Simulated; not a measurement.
# MgCo: one candidate structure, part 2 of 3

Aim: relax MgCo from this start, zinc blende type (F-43m, No. 216), and see where it ends.

DFT PBE, scalar-relativistic, plane waves, PAW.

## 4. Relaxing cell and atoms

Input file input.yaml:

```yaml
crystal:
  lattice:
    - [0.0, 2.9429799557, 2.9429799557]
    - [2.9429799557, 0.0, 2.9429799557]
    - [2.9429799557, 2.9429799557, 0.0]
  atoms:
    - { symbol: Mg, position: [0.0, 0.0, 0.0] }
    - { symbol: Co, position: [0.25, 0.25, 0.25], spin: 1.84 }
basis:
  ecutwfc: 420
kpoints:
  mp_grid: { grid: [16, 16, 16] }
hamiltonian:
  xc: pbe
scf:
  occupations: { method: gaussian, width: 0.1 }
output:
  forces: true
  stress: true
  eigenvalues: true
  populations: true
magnetization:
  spin_polarized: true
relax:
  adjacent_minimum: "off"
  f_tol: 0.01
  max_steps: 80
  cell: { stress_tol: 0.05 }
```

Command:

```console
$ dft run input.yaml --threads 1 --pin off --max-ram 2560MiB --backend cpu --events-out ev --progress --plain --runs-dir out
```

Log:

```text
Warning: RAYON_NUM_THREADS=1 ignored (pool sized by the plan → 1); use --threads N
Engine: dft, aarch64-unknown-linux-gnu
Pseudopotentials: kind: paw
Pseudopotential: Mg, paw, valence charge 10, recommended cutoff 420 eV (normal), Mg.paw
Pseudopotential: Co, paw, valence charge 17, recommended cutoff 420 eV (normal), Co.paw
Functional definition: PBE
  parameter kappa = 0.804
  parameter beta = 0.06672455060314922
  exchange = pbe_x(kappa = kappa, mu = beta*pi^2/3)
  correlation = pbe_c(beta = beta)
Crystal: 2 atoms, lattice volume = 50.979 Å³
Basis set: ecut = 420 eV, 965 PW (Γ), exchange–correlation on 60×60×60 points (8 copies of the dense FFT grid, shifted against one another)
Bands: 19, of which v1, the nominal top of the filled ones, is band 14 counted from 1 (13 counted from 0)
Symmetry: 24 space group operations
Space group: F-43m (ITA 216), of the structure as read, at distance tolerance 3.7e-5 Å
Magnetic group: BNS 216.74 (UNI 1576), of the structure as read, at distance tolerance 3.7e-5 Å
k-points: 145 of 4096 (time reversal used)
Non-local potential: Mg, projectors of the file, l = 0: 3, l = 1: 2, l = 2: 1
Non-local potential: Co, projectors of the file, l = 0: 3, l = 1: 2, l = 2: 3, l = 3: 1
PAW form: soft (Blöchl's): semilocal exchange-correlation on the pseudo side does not see the compensation charge
PAW one-centre angular grid: Mg, 110 points (default); XC on 64 Gauss nodes
PAW one-centre angular grid: Co, 590 points (default); XC on 64 Gauss nodes
Initial density: superposition of atomic densities (chi_scale 0.1, normalization cell)
Starting moments: Σ|m| = 1.84 μB on 1 of 2 sites
Initial wavefunctions: pseudopotential atomic-orbital guess
Functional: x = pbe(κ = 0.804, μ = 0.2195149727645171), c = pbe(β = 0.06672455060314922)
SCF iter   1: F=—  HF=-7045.447081 eV  |F-HF|=—  |Δ(HF+E_count)|=         —  Δρ=3.55e-2 (↑3.55e-2 ↓2.47e-2)  dr2=1.63e0  dr2_m=4.33e-2  M=1.723 μB ∫|m|=1.930 μB  β_m=0.30  ethr=3.10e-3  ⟨swp⟩=5.3  Hψ=23950  notcnv=0
Mixer restart at iter 1: flushing history
preconditioner: auto → Kerker (q_TF=auto, 2.454 Å⁻¹)  [metal: Δε(μ)=0.001 eV  Ē_g=5.756 eV  σ=0.100 eV  W_gap=0.01  n_scr=14 (ndim 8)  ℏωp=17.2 eV  f_vac=0.002  D(μ)=9.27/eV (n_scr^D=168)]
spin=Collinear: Kerker preconditioning applied to the charge; magnetization (m = ρ↑ − ρ↓) channel mixes plain (no charge-response kernel on spin).
SCF iter   2: F=—  HF=-7046.254699 eV  |F-HF|=—  |Δ(HF+E_count)|=   8.08e-1  Δρ=1.70e-2 (↑1.41e-2 ↓1.70e-2)  dr2=5.16e-1  dr2_m=2.67e-2  M=1.679 μB ∫|m|=1.929 μB  β_m=0.43  ethr=3.10e-3  ⟨swp⟩=2.0  Hψ=10615  notcnv=0  defer=179
SCF iter   3: F=—  HF=-7046.771592 eV  |F-HF|=—  |Δ(HF+E_count)|=   5.17e-1  Δρ=2.11e-2 (↑7.53e-3 ↓2.11e-2)  dr2=4.24e-1  dr2_m=3.70e-2  M=1.559 μB ∫|m|=1.870 μB  β_m=0.29  ethr=1.91e-3  ⟨swp⟩=2.1  Hψ=8270  notcnv=0  defer=179
SCF iter   4: F=—  HF=-7046.949819 eV  |F-HF|=—  |Δ(HF+E_count)|=   1.78e-1  Δρ=1.12e-2 (↑9.73e-3 ↓1.12e-2)  dr2=8.33e-2  dr2_m=1.80e-2  M=1.538 μB ∫|m|=1.851 μB  β_m=0.68  ethr=1.57e-3  ⟨swp⟩=2.1  Hψ=8780  notcnv=0  defer=182
SCF iter   5: F=—  HF=-7046.948168 eV  |F-HF|=—  |Δ(HF+E_count)|=         —  Δρ=5.94e-3 (↑2.31e-3 ↓5.94e-3)  dr2=1.39e-2  dr2_m=2.55e-3  M=1.571 μB ∫|m|=1.850 μB  β_m=0.68  ethr=3.09e-4  ⟨swp⟩=2.0  Hψ=9811  notcnv=0  defer=185
Mixer restart at iter 5: flushing history
SCF iter   6: F=—  HF=-7046.949746 eV  |F-HF|=—  |Δ(HF+E_count)|=   1.58e-3  Δρ=3.36e-3 (↑3.36e-3 ↓1.62e-3)  dr2=8.53e-3  dr2_m=7.33e-4  M=1.578 μB ∫|m|=1.850 μB  β_m=0.64  ethr=5.17e-5  ⟨swp⟩=2.0  Hψ=11259  notcnv=0  defer=185
SCF iter   7: F=—  HF=-7046.947892 eV  |F-HF|=—  |Δ(HF+E_count)|=   1.85e-3  Δρ=3.47e-3 (↑1.14e-3 ↓3.47e-3)  dr2=5.10e-3  dr2_m=8.90e-4  M=1.597 μB ∫|m|=1.864 μB  β_m=0.69  ethr=3.16e-5  ⟨swp⟩=2.2  Hψ=10507  notcnv=0  defer=181
SCF iter   8: F=—  HF=-7046.948259 eV  |F-HF|=—  |Δ(HF+E_count)|=   3.67e-4  Δρ=1.19e-3 (↑2.20e-4 ↓1.19e-3)  dr2=5.16e-4  dr2_m=1.71e-4  M=1.615 μB ∫|m|=1.874 μB  β_m=0.85  ethr=1.89e-5  ⟨swp⟩=2.0  Hψ=7986  notcnv=0  defer=175
SCF iter   9: F=—  HF=-7046.948381 eV  |F-HF|=—  |Δ(HF+E_count)|=   1.22e-4  Δρ=2.10e-4 (↑8.57e-5 ↓2.10e-4)  dr2=2.02e-5  dr2_m=2.71e-6  M=1.625 μB ∫|m|=1.878 μB  β_m=0.84  ethr=1.91e-6  ⟨swp⟩=2.0  Hψ=8669  notcnv=0  defer=174
SCF iter  10: F=—  HF=-7046.948379 eV  |F-HF|=—  |Δ(HF+E_count)|=   1.94e-6  Δρ=8.03e-5 (↑4.65e-5 ↓8.03e-5)  dr2=5.30e-6  dr2_m=1.92e-7  M=1.624 μB ∫|m|=1.878 μB  β_m=0.92  ethr=7.49e-8  ⟨swp⟩=1.5  Hψ=6254  notcnv=0  defer=174
SCF iter  11: F=—  HF=-7046.948379 eV  |F-HF|=—  |Δ(HF+E_count)|=   6.02e-7  Δρ=2.94e-5 (↑1.88e-5 ↓2.94e-5)  dr2=1.12e-6  dr2_m=1.80e-8  M=1.625 μB ∫|m|=1.878 μB  β_m=0.96  ethr=1.96e-8  ⟨swp⟩=2.1  Hψ=7074  notcnv=0  defer=174
SCF iter  12: F=—  HF=-7046.948379 eV  |F-HF|=—  |Δ(HF+E_count)|=   8.96e-8  Δρ=1.87e-5 (↑7.45e-6 ↓1.87e-5)  dr2=1.37e-7  dr2_m=6.31e-8  M=1.625 μB ∫|m|=1.878 μB  β_m=0.83  ethr=4.13e-9  ⟨swp⟩=2.0  Hψ=6864  notcnv=0  defer=174
SCF iter  13: F=—  HF=-7046.948379 eV  |F-HF|=—  |Δ(HF+E_count)|=   1.61e-8  Δρ=1.89e-5 (↑3.78e-6 ↓1.89e-5)  dr2=1.94e-7  dr2_m=3.12e-8  M=1.625 μB ∫|m|=1.878 μB  β_m=0.91  ethr=5.08e-10  ⟨swp⟩=2.0  Hψ=6501  notcnv=0  defer=174
SCF iter  14: F=—  HF=-7046.948379 eV  |F-HF|=—  |Δ(HF+E_count)|=   9.62e-9  Δρ=2.71e-6 (↑7.51e-7 ↓2.71e-6)  dr2=4.08e-9  dr2_m=7.55e-10  M=1.625 μB ∫|m|=1.878 μB  β_m=0.95  ethr=5.08e-10  ⟨swp⟩=2.0  Hψ=7071  notcnv=0  defer=174
SCF iter  15: F=-7046.948379 eV  HF=-7046.948379 eV  |F-HF|=1.03e-8  |Δ(HF+E_count)|=   2.62e-9  Δρ=4.66e-6 (↑1.17e-6 ↓4.66e-6)  dr2=1.31e-8  dr2_m=1.53e-9  M=1.625 μB ∫|m|=1.878 μB  ethr=1.51e-11  ⟨swp⟩=5.1  Hψ=18188  notcnv=0
the search or the solves at the SCF's close seem to have found levels that the self-consistency loop had missed (the run counts 2). By its estimate they hold under 1e-12 electrons; where the run keeps them, the occupations were computed again with them
SCF 1 converged in 15 iterations: F = -7046.948379 eV  dr2 = 1.31e-8
relax step   1: F+E_penalty+E_count = -7046.94837948 eV  Δ(F+E_penalty+E_count) = +0.000e0 eV  max|allowed force component| = 3.469e-17 eV/Å  Δτ_max = 0.0000 Å  P = +0.321 GPa  Ω = 50.979 Å³  (15 SCF iters, dr2 threshold 1.00e-7 eV, accepted)
Crystal: 2 atoms, lattice volume = 51.266 Å³
Initial density: handed on by an earlier stage of this run
Starting moments: Σ|m| = 1.84 μB on 1 of 2 sites; this step starts from the density that it was given
Initial wavefunctions: those handed on with the density
iter 1 solved again at ethr=7.61e-8 eV; its pass at ethr=3.10e-3 eV (dr2=2.05e-5 eV) is discarded
SCF iter   1: F=—  HF=-7046.948722 eV  |F-HF|=—  |Δ(HF+E_count)|=         —  Δρ=2.27e-4 (↑1.84e-4 ↓2.27e-4)  dr2=1.16e-5  dr2_m=1.72e-5  M=1.628 μB ∫|m|=1.882 μB  β_m=0.65  ethr=7.61e-8  ⟨swp⟩=3.0  Hψ=32618  notcnv=0
preconditioner: auto → none  [metal: Δε(μ)=0.001 eV  Ē_g=5.929 eV  σ=0.100 eV  W_gap=0.01  n_scr=0 (ndim 8)  ℏωp=17.2 eV  f_vac=0.005  D(μ)=2.46/eV (n_scr^D=14)]
SCF iter   2: F=—  HF=-7046.948742 eV  |F-HF|=—  |Δ(HF+E_count)|=   1.97e-5  Δρ=1.50e-4 (↑1.50e-4 ↓1.14e-4)  dr2=1.27e-6  dr2_m=7.63e-6  M=1.629 μB ∫|m|=1.882 μB  β_m=0.65  ethr=4.31e-8  ⟨swp⟩=2.0  Hψ=7110  notcnv=0
SCF iter   3: F=—  HF=-7046.948751 eV  |F-HF|=—  |Δ(HF+E_count)|=   9.47e-6  Δρ=1.34e-4 (↑8.13e-5 ↓1.34e-4)  dr2=1.42e-5  dr2_m=3.92e-7  M=1.631 μB ∫|m|=1.883 μB  β_m=0.52  ethr=4.72e-9  ⟨swp⟩=2.0  Hψ=9601  notcnv=0
SCF iter   4: F=—  HF=-7046.948753 eV  |F-HF|=—  |Δ(HF+E_count)|=   2.31e-6  Δρ=5.14e-5 (↑4.44e-5 ↓5.14e-5)  dr2=1.94e-7  dr2_m=9.55e-7  M=1.632 μB ∫|m|=1.883 μB  β_m=0.70  ethr=4.72e-9  ⟨swp⟩=2.4  Hψ=9810  notcnv=0
SCF iter   5: F=—  HF=-7046.948757 eV  |F-HF|=—  |Δ(HF+E_count)|=   3.67e-6  Δρ=2.26e-5 (↑6.79e-6 ↓2.26e-5)  dr2=8.76e-8  dr2_m=8.58e-8  M=1.633 μB ∫|m|=1.884 μB  β_m=0.80  ethr=7.20e-10  ⟨swp⟩=2.9  Hψ=10815  notcnv=0
SCF iter   6: F=—  HF=-7046.948757 eV  |F-HF|=—  |Δ(HF+E_count)|=   1.26e-7  Δρ=6.81e-6 (↑3.60e-6 ↓6.81e-6)  dr2=3.11e-8  dr2_m=3.55e-9  M=1.634 μB ∫|m|=1.885 μB  β_m=0.90  ethr=3.24e-10  ⟨swp⟩=2.6  Hψ=10225  notcnv=0
SCF iter   7: F=—  HF=-7046.948757 eV  |F-HF|=—  |Δ(HF+E_count)|=   1.06e-7  Δρ=2.03e-5 (↑3.38e-6 ↓2.03e-5)  dr2=2.28e-7  dr2_m=3.76e-8  M=1.634 μB ∫|m|=1.884 μB  β_m=0.83  ethr=1.15e-10  ⟨swp⟩=2.3  Hψ=9250  notcnv=0
SCF iter   8: F=-7046.948757 eV  HF=-7046.948757 eV  |F-HF|=5.09e-9  |Δ(HF+E_count)|=   1.73e-8  Δρ=3.36e-6 (↑4.89e-7 ↓3.36e-6)  dr2=6.10e-9  dr2_m=1.09e-9  M=1.634 μB ∫|m|=1.885 μB  ethr=1.15e-10  ⟨swp⟩=2.0  Hψ=16347  notcnv=0
SCF 2 converged in 8 iterations: F = -7046.948757 eV  dr2 = 6.10e-9
relax step   2: F+E_penalty+E_count = -7046.94875717 eV  Δ(F+E_penalty+E_count) = -3.777e-4 eV  max|allowed force component| = 3.592e-17 eV/Å  Δτ_max = 0.0000 Å  P = +0.180 GPa  Ω = 51.266 Å³  energy of the carried Pulay correction = -7.089e-5 eV  (8 SCF iters, dr2 threshold 2.00e-7 eV, accepted)
Crystal: 2 atoms, lattice volume = 51.637 Å³
iter 1 solved again at ethr=1.10e-7 eV; its pass at ethr=3.10e-3 eV (dr2=2.97e-5 eV) is discarded
SCF iter   1: F=—  HF=-7046.948819 eV  |F-HF|=—  |Δ(HF+E_count)|=         —  Δρ=2.79e-4 (↑2.41e-4 ↓2.79e-4)  dr2=1.74e-5  dr2_m=2.75e-5  M=1.638 μB ∫|m|=1.889 μB  β_m=0.65  ethr=1.10e-7  ⟨swp⟩=3.0  Hψ=32981  notcnv=0
preconditioner: auto → none  [metal: Δε(μ)=0.001 eV  Ē_g=5.910 eV  σ=0.100 eV  W_gap=0.00  n_scr=0 (ndim 8)  ℏωp=17.1 eV  f_vac=0.006  D(μ)=2.44/eV (n_scr^D=14)]
SCF iter   2: F=—  HF=-7046.948848 eV  |F-HF|=—  |Δ(HF+E_count)|=   2.87e-5  Δρ=1.62e-4 (↑1.62e-4 ↓1.49e-4)  dr2=1.82e-6  dr2_m=1.08e-5  M=1.640 μB ∫|m|=1.890 μB  β_m=0.65  ethr=6.44e-8  ⟨swp⟩=2.0  Hψ=7104  notcnv=0
SCF iter   3: F=—  HF=-7046.948865 eV  |F-HF|=—  |Δ(HF+E_count)|=   1.79e-5  Δρ=1.28e-4 (↑3.13e-5 ↓1.28e-4)  dr2=7.60e-6  dr2_m=1.30e-6  M=1.642 μB ∫|m|=1.891 μB  β_m=0.64  ethr=6.75e-9  ⟨swp⟩=2.0  Hψ=9598  notcnv=0
SCF iter   4: F=—  HF=-7046.948871 eV  |F-HF|=—  |Δ(HF+E_count)|=   5.69e-6  Δρ=8.02e-5 (↑8.02e-5 ↓5.00e-5)  dr2=5.48e-7  dr2_m=1.75e-6  M=1.643 μB ∫|m|=1.891 μB  β_m=0.74  ethr=6.75e-9  ⟨swp⟩=2.1  Hψ=9648  notcnv=0
SCF iter   5: F=—  HF=-7046.948876 eV  |F-HF|=—  |Δ(HF+E_count)|=   4.89e-6  Δρ=2.64e-5 (↑7.02e-6 ↓2.64e-5)  dr2=1.36e-7  dr2_m=1.04e-7  M=1.645 μB ∫|m|=1.892 μB  β_m=0.81  ethr=2.03e-9  ⟨swp⟩=2.4  Hψ=9684  notcnv=0
SCF iter   6: F=—  HF=-7046.948876 eV  |F-HF|=—  |Δ(HF+E_count)|=   2.09e-7  Δρ=6.83e-6 (↑4.37e-6 ↓6.83e-6)  dr2=3.68e-8  dr2_m=3.34e-9  M=1.646 μB ∫|m|=1.893 μB  β_m=0.91  ethr=5.03e-10  ⟨swp⟩=2.4  Hψ=9911  notcnv=0
SCF iter   7: F=—  HF=-7046.948876 eV  |F-HF|=—  |Δ(HF+E_count)|=   5.66e-8  Δρ=2.52e-6 (↑1.26e-6 ↓2.52e-6)  dr2=5.07e-9  dr2_m=3.86e-10  M=1.646 μB ∫|m|=1.893 μB  β_m=0.84  ethr=1.36e-10  ⟨swp⟩=2.0  Hψ=7202  notcnv=0
SCF iter   8: F=-7046.948876 eV  HF=-7046.948876 eV  |F-HF|=7.25e-10  |Δ(HF+E_count)|=   6.54e-9  Δρ=1.26e-6 (↑2.20e-7 ↓1.26e-6)  dr2=9.03e-10  dr2_m=1.53e-10  M=1.646 μB ∫|m|=1.893 μB  ethr=1.88e-11  ⟨swp⟩=2.0  Hψ=17340  notcnv=0
SCF 3 converged in 8 iterations: F = -7046.948876 eV  dr2 = 9.03e-10
relax step   3: F+E_penalty+E_count = -7046.94887623 eV  Δ(F+E_penalty+E_count) = -1.191e-4 eV  max|allowed force component| = 2.378e-17 eV/Å  Δτ_max = 0.0000 Å  P = +0.003 GPa  Ω = 51.637 Å³  energy of the carried Pulay correction = -1.617e-4 eV  (8 SCF iters, dr2 threshold 8.08e-8 eV, accepted)
Initial wavefunctions: pseudopotential atomic-orbital guess (no wavefunctions were taken with the density)
iter 1 solved again at ethr=3.27e-8 eV; its pass at ethr=3.10e-3 eV (dr2=8.83e-6 eV) is discarded
SCF iter   1: F=—  HF=-7046.946332 eV  |F-HF|=—  |Δ(HF+E_count)|=         —  Δρ=2.22e-4 (↑1.90e-4 ↓2.22e-4)  dr2=1.90e-6  dr2_m=4.34e-6  M=1.646 μB ∫|m|=1.893 μB  β_m=0.65  ethr=3.27e-8  ⟨swp⟩=3.9  Hψ=41821  notcnv=0
preconditioner: auto → none  [metal: Δε(μ)=0.005 eV  Ē_g=5.908 eV  σ=0.100 eV  W_gap=0.03  n_scr=0 (ndim 8)  ℏωp=17.1 eV  f_vac=0.005  D(μ)=2.42/eV (n_scr^D=14)]
SCF iter   2: F=—  HF=-7046.948713 eV  |F-HF|=—  |Δ(HF+E_count)|=   2.38e-3  Δρ=7.85e-5 (↑6.66e-5 ↓7.85e-5)  dr2=3.96e-7  dr2_m=5.38e-7  M=1.646 μB ∫|m|=1.893 μB  β_m=0.62  ethr=7.04e-9  ⟨swp⟩=2.0  Hψ=7016  notcnv=0
SCF iter   3: F=—  HF=-7046.949041 eV  |F-HF|=—  |Δ(HF+E_count)|=   3.28e-4  Δρ=1.89e-5 (↑1.89e-5 ↓1.30e-5)  dr2=2.06e-7  dr2_m=1.78e-8  M=1.646 μB ∫|m|=1.893 μB  β_m=0.60  ethr=1.47e-9  ⟨swp⟩=2.0  Hψ=7119  notcnv=0
SCF iter   4: F=—  HF=-7046.949045 eV  |F-HF|=—  |Δ(HF+E_count)|=   4.14e-6  Δρ=1.26e-5 (↑1.26e-5 ↓8.37e-6)  dr2=1.09e-7  dr2_m=4.12e-9  M=1.646 μB ∫|m|=1.893 μB  β_m=0.49  ethr=7.64e-10  ⟨swp⟩=2.0  Hψ=9596  notcnv=0
SCF iter   5: F=—  HF=-7046.949046 eV  |F-HF|=—  |Δ(HF+E_count)|=   6.06e-7  Δρ=3.91e-6 (↑3.91e-6 ↓2.45e-6)  dr2=8.64e-9  dr2_m=6.85e-10  M=1.646 μB ∫|m|=1.893 μB  β_m=0.66  ethr=4.04e-10  ⟨swp⟩=2.0  Hψ=6750  notcnv=0
SCF iter   6: F=—  HF=-7046.949046 eV  |F-HF|=—  |Δ(HF+E_count)|=   1.11e-7  Δρ=1.14e-6 (↑1.09e-6 ↓1.14e-6)  dr2=1.16e-10  dr2_m=5.25e-10  M=1.646 μB ∫|m|=1.893 μB  β_m=0.83  ethr=3.20e-11  ⟨swp⟩=2.0  Hψ=6895  notcnv=0
SCF iter   7: F=—  HF=-7046.949039 eV  |F-HF|=—  |Δ(HF+E_count)|=   7.16e-6  Δρ=1.05e-6 (↑7.23e-7 ↓1.05e-6)  dr2=1.21e-10  dr2_m=3.39e-10  M=1.646 μB ∫|m|=1.893 μB  β_m=0.92  ethr=1.00e-12  ⟨swp⟩=3.1  Hψ=10986  notcnv=0
SCF iter   8: F=—  HF=-7046.949039 eV  |F-HF|=—  |Δ(HF+E_count)|=   1.36e-9  Δρ=8.99e-7 (↑4.00e-7 ↓8.99e-7)  dr2=3.16e-10  dr2_m=1.39e-10  M=1.646 μB ∫|m|=1.893 μB  β_m=0.79  ethr=1.00e-12  ⟨swp⟩=2.5  Hψ=9615  notcnv=0
SCF iter   9: F=—  HF=-7046.949039 eV  |F-HF|=—  |Δ(HF+E_count)|=  1.36e-10  Δρ=5.27e-7 (↑4.05e-7 ↓5.27e-7)  dr2=1.16e-10  dr2_m=3.74e-11  M=1.646 μB ∫|m|=1.893 μB  β_m=0.89  ethr=1.00e-12  ⟨swp⟩=2.5  Hψ=9605  notcnv=0
SCF iter  10: F=—  HF=-7046.949039 eV  |F-HF|=—  |Δ(HF+E_count)|=  8.55e-10  Δρ=3.31e-7 (↑1.81e-7 ↓3.31e-7)  dr2=4.45e-11  dr2_m=1.65e-11  M=1.646 μB ∫|m|=1.893 μB  β_m=0.95  ethr=1.00e-12  ⟨swp⟩=2.0  Hψ=6973  notcnv=0
SCF iter  11: F=—  HF=-7046.949039 eV  |F-HF|=—  |Δ(HF+E_count)|=  2.84e-10  Δρ=8.01e-8 (↑4.66e-8 ↓8.01e-8)  dr2=2.62e-12  dr2_m=9.97e-13  M=1.646 μB ∫|m|=1.893 μB  β_m=0.97  ethr=1.00e-12  ⟨swp⟩=2.0  Hψ=7111  notcnv=0
SCF iter  12: F=-7046.949039 eV  HF=-7046.949039 eV  |F-HF|=2.73e-12  |Δ(HF+E_count)|=  2.09e-11  Δρ=3.58e-8 (↑9.50e-9 ↓3.58e-8)  dr2=5.34e-13  dr2_m=1.78e-13  M=1.646 μB ∫|m|=1.893 μB  ethr=1.00e-12  ⟨swp⟩=4.0  Hψ=21313  notcnv=0
SCF 4 converged in 12 iterations: F = -7046.949039 eV  dr2 = 5.34e-13
relax step   4: F+E_penalty+E_count = -7046.94903888 eV  Δ(F+E_penalty+E_count) = -1.627e-4 eV  max|allowed force component| = 1.807e-17 eV/Å  Δτ_max = 0.0000 Å  P = +0.006 GPa  Ω = 51.637 Å³  stress off target by 6.08e-3 GPa  SCF on the basis re-selected at this cell (its energy is not comparable with the rows above)  (12 SCF iters)
basis re-selected at this cell: Δ(F+E_penalty+E_count) = -1.627e-4 eV, ΔP = +0.003 GPa vs the last step (what re-selecting the basis moved, of the pressure what is left beyond the Pulay correction that the steps carried, after the strain that the cell walked since its last selection, with what the two solves' SCF thresholds leave and, on support functions, any second-order correction that the steps lacked; it is no measure of the basis error at this ecutwfc). This SCF's stress stands 6.08e-3 GPa from its target on what of the cell is left free (relax.cell.stress_tol is 5.00e-2 GPa) and its largest allowed force component is 1.81e-17 eV/Å (relax.f_tol is 1.00e-2 eV/Å): within both
SCF converged after 12 iterations
Magnetization: 1.6459 μB (14.3229 up, 12.6771 down)
Absolute magnetization: 1.8927 μB (∫|ρ↑−ρ↓|, with the PAW one-centre terms)
Spin contamination: 0.0837 ħ² per cell (⟨S²⟩ above its minimum at these occupations)
Per-site moments (μB) at R_I (Å): [(-0.033640365506206145, 1.0558415787795008), (1.698596071052629, 1.0558415787795008)]
Free energy (F): -7046.949039 eV
Harris-Foulkes:  -7046.949039 eV  (|F-HF|=2.73e-12)
Internal energy: -7046.936944 eV  (E = F + TS)
E sigma→0 (E₀):  -7046.942991 eV
Entropy (-TS):   -0.012095 eV (-6.048 meV/atom)
Fermi energy:    4.890263 eV
--- Per-component energies (eV) ---
  E_band       = -826.895622
  E_kinetic    = 526.754915
  E_local      = -6115.926495  (includes V_loc(G=0)·N_el)
  E_nonlocal   = 561.737354
  E_hartree    = 2484.621129
  E_xc         = -183.156296
  E_vxc        = -235.952703  (∫ρ·V_xc dr)
  E_paw        = -1816.551109  (= ΣΔE_a)
  E_vpaw       = -532.750981  (= ΣTr[D̂ρ^β])
  E_aug_tail   = 0.000088  (compensation charges beyond the density's cutoff)
  E_ewald      = -2504.416530
  E_smearing   = -0.012095  (= −TS)
  E_closure    = -0.000000  (closes the sum)
  Σ components = -7046.949039   (vs F -7046.949039, Δ=0.00e0)
--- Forces (eV/Å), atoms counted from 1 ---
  atom   1  Mg    -0.00000000    -0.00000000    -0.00000000
  atom   2  Co    -0.00000000    -0.00000000     0.00000000
  max |Σ_I F_I| component: 3.79e-17 eV/Å
--- Stress (GPa, compression-positive) ---
        0.006082       0.000000       0.000000
        0.000000       0.006082      -0.000000
        0.000000      -0.000000       0.006082
  P = ⅓ Tr σ = 0.0061 GPa (0.061 kbar)
--- Band table (eV; the first three rows and the last of 290) ---
  k-point 0 ↑: bands = ["-90.5444", "-70.5317", "-53.8679", "-53.8679", "-53.8679", "-37.2878", "-37.2878", "-37.2878", "-0.5820", "2.5802", "2.5802", "3.0606", "3.0606", "3.0606", "10.9455", "10.9455", "10.9455", "12.8799", "12.8799"]
  k-point 1 ↑: bands = ["-90.5444", "-70.5317", "-53.8679", "-53.8679", "-53.8679", "-37.2879", "-37.2878", "-37.2878", "-0.5321", "2.5789", "2.5789", "3.0561", "3.0661", "3.0661", "10.3837", "10.8523", "10.8523", "13.0081", "13.0081"]
  k-point 2 ↑: bands = ["-90.5445", "-70.5317", "-53.8680", "-53.8679", "-53.8679", "-37.2880", "-37.2878", "-37.2878", "-0.3832", "2.5747", "2.5747", "3.0436", "3.0825", "3.0825", "9.2991", "10.6361", "10.6361", "13.0628", "13.2864"]
  k-point 144 ↓: bands = ["-88.6004", "-70.5472", "-51.9615", "-51.9614", "-51.9613", "-37.3066", "-37.3063", "-37.3060", "3.1888", "3.9716", "4.0418", "4.1087", "4.4199", "5.2950", "5.6399", "5.7623", "6.8729", "13.0965", "13.8834"]
--- Relaxed structure (3 steps of the walk, 3 accepted, 1 SCFs on fresh bases) ---
  F+E_penalty+E_count = -7046.94903888 eV   max|allowed force component| = 1.807e-17 eV/Å   (the final SCF, on the basis selected at the relaxed cell)
  cell:  # Å, volume = 51.6372 Å³
    - [-4.432973668619163e-33, 2.9555899138421537, 2.9555899138421537]
    - [2.9555899138421537, 2.191009974145104e-33, 2.9555899138421537]
    - [2.9555899138421537, 2.9555899138421537, -1.2636522641581062e-32]
  atoms:
    - { symbol: Mg, position: [-5.698863119977648e-34, 1.3906316704251678e-34, -7.362167666956768e-35] }
    - { symbol: Co, position: [0.25, 0.25, 0.25] }
--- Löwdin populations: 2 sites ---
  site symbol       q [e]    m [muB]
     0     Mg      9.1844    -0.0132
     1     Co     17.3332     1.7649
  spilling = 0.017868 (of n_electrons = 27.000000)
```

Wall time 2.3 min (1 thread of Arm Neoverse V1, shared host); peak memory 0.56 GiB.

Relaxation path:

```csv
step,E - E(step 1) (eV/cell),largest force component (eV/Å),pressure (GPa),volume (Å³)
1,0.0000,0.0000,0.32,50.98
2,-0.0004,0.0000,0.18,51.27
3,-0.0005,0.0000,0.00,51.64
4,-0.0007,0.0000,0.01,51.64
```

Step 1 is the start. Step 4 repeats the geometry before it on a plane-wave basis chosen anew for that cell, so its energy need not be comparable with the rows above.

Lengths and angles in the start's conventional setting:

|  | before | after | change |
| --- | --- | --- | --- |
| a (Å) | 5.886 | 5.911 | +0.4 % |
| b (Å) | 5.886 | 5.911 | +0.4 % |
| c (Å) | 5.886 | 5.911 | +0.4 % |
| volume (Å³/atom) | 25.49 | 25.82 | +1.3 % |
| shortest distance (Å) | 2.549 | 2.560 | +0.4 % |
| space group (0.01 Å) | F-43m | F-43m | same |

The run keeps the 24 symmetry operations of the start, so it could not have lowered the symmetry.

Per atom:

```tsv
atom	moment in the atom's sphere (μB)	Löwdin electrons
Mg1	-0.03	9.18
Co2	1.70	17.33
```

The Löwdin counts miss 0.48 of the 27 electrons, which the atomic orbitals do not span, so they are no charges.

[end of part 2 of 3]
